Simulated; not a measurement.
# ZnF2: relaxation for response runs

Computed with an electronic-structure code (DFT PBE, scalar-relativistic, plane waves, PAW, unless a step's input says otherwise).

## (1) The starting structure

The structure is orthorhombic, space group Pnnm (No. 58). Conventional cell: a = 4.505 Å, b = 4.595 Å, c = 3.026 Å, α = 90.00°, β = 90.00°, γ = 90.00°. Zn (site symmetry 2/m) is surrounded by 6 F at 1.96 to 1.97 Å. Around F (site symmetry m) lie 3 Zn at 1.96 to 1.97 Å.

Structure file:

```
Zn F
1.0
     4.50519    0.00000    0.00000
     0.00000    4.59499    0.00000
     0.00000    0.00000    3.02598
Zn F
2 4
Direct
  0.00000 0.00000 0.00000
  0.50000 0.50000 0.50000
  0.28789 0.31917 0.00000
  0.21211 0.81917 0.50000
  0.71211 0.68083 0.00000
  0.78789 0.18083 0.50000
```

(A quick probe on a coarse mesh, which set the mesh and smearing, is not shown.)

## (3) Coarse relaxation

Contents of input.yaml:

```yaml
crystal:
  lattice:
    - [4.50519187, 0.0, 0.0]
    - [0.0, 4.59498771, 0.0]
    - [0.0, 0.0, 3.02597828]
  atoms:
    - { symbol: Zn, position: [0.0, 0.0, 0.0] }
    - { symbol: Zn, position: [0.5, 0.5, 0.5] }
    - { symbol: F, position: [0.28789257, 0.31916763, 0.0] }
    - { symbol: F, position: [0.21210743, 0.81916763, 0.5] }
    - { symbol: F, position: [0.71210743, 0.68083237, 0.0] }
    - { symbol: F, position: [0.78789257, 0.18083237, 0.5] }
basis:
  ecutwfc: 240.0
kpoints:
  mp_grid: { grid: [4, 4, 6] }
hamiltonian:
  xc: pbe
scf:
  occupations: { method: gaussian, width: 0.1 }
output:
  forces: true
  stress: true
  eigenvalues: true
relax:
  adjacent_minimum: "off"
  f_tol: 0.05
  max_steps: 80
  cell: { stress_tol: 0.5 }
```

Launch:

```bash
$ dft run input.yaml --threads 1 --pin off --max-ram 2560MiB --backend cpu --events-out ev --progress --plain --runs-dir out
```

Q: Estimate wall time and peak memory on 1 thread of Arm Neoverse V2, shared host.

About 98 s, with a peak of 0.37 GiB.
